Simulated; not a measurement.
# K2NiO2: the cost of one run

Program: an electronic-structure code. Level of theory: DFT PBE+U, scalar-relativistic, plane waves, PAW. These are calculated values, not measurements.

**1. The starting structure**

The structure is tetragonal, space group I4/mmm (No. 139). Conventional cell: a = 3.953 Å, b = 3.953 Å, c = 12.838 Å, α = 90.00°, β = 90.00°, γ = 90.00°. Around K (site symmetry 4mm) lie 5 O at 2.71 to 2.81 Å. Ni (site symmetry 4/mmm) has 2 O at 1.69 Å as nearest neighbours. O (site symmetry 4mm) is surrounded by 1 Ni at 1.69 Å.

Structure file:

```
CELL_PARAMETERS angstrom
0.00000 -3.95280 0.00000
3.95280 0.00000 0.00000
-1.97640 1.97640 6.41920
ATOMIC_POSITIONS crystal
K 0.65740 0.65740 0.31480
K 0.34260 0.34260 0.68520
Ni 0.00000 0.00000 0.00000
O 0.86860 0.86860 0.73720
O 0.13140 0.13140 0.26280
```

The structure comes from the Crystallography Open Database.

**2. Ground state at the listed geometry**

Input file input.yaml:

```yaml
crystal:
  lattice:
    - [0.0, -3.9528, 0.0]
    - [3.9528, 0.0, 0.0]
    - [-1.9764, 1.9764, 6.4192]
  atoms:
    - { symbol: K, position: [0.6574, 0.6574, 0.3148] }
    - { symbol: K, position: [0.3426, 0.3426, 0.6852] }
    - { symbol: Ni, position: [0.0, 0.0, 0.0], spin: 2.0 }
    - { symbol: O, position: [0.8686, 0.8686, 0.7372] }
    - { symbol: O, position: [0.1314, 0.1314, 0.2628] }
magnetization:
  spin_polarized: true
basis:
  ecutwfc: 420
  fft_grid_basis: typed
kpoints:
  mp_grid: { grid: [8, 8, 8] }
hamiltonian:
  xc: pbe
  hubbard: { sites: [{ species: Ni, l: d, u_eff: 6.2 }] }
scf:
  occupations: { method: gaussian, width: 0.05 }
output:
  forces: true
  stress: true
  eigenvalues: true
  bader: true
  write_density: true
  volumetric_format: npy
  populations: true
  elf: true
```

Run with:

```bash
$ dft run input.yaml --threads 2 --pin off --max-ram 4096MiB --backend cpu --events-out ev --progress --plain --runs-dir out
```

**Question.** How long does this run take on 2 threads of Arm Neoverse V1, shared host, and how much memory does it need?

About 2.3 min, with a peak of 2.1 GiB.
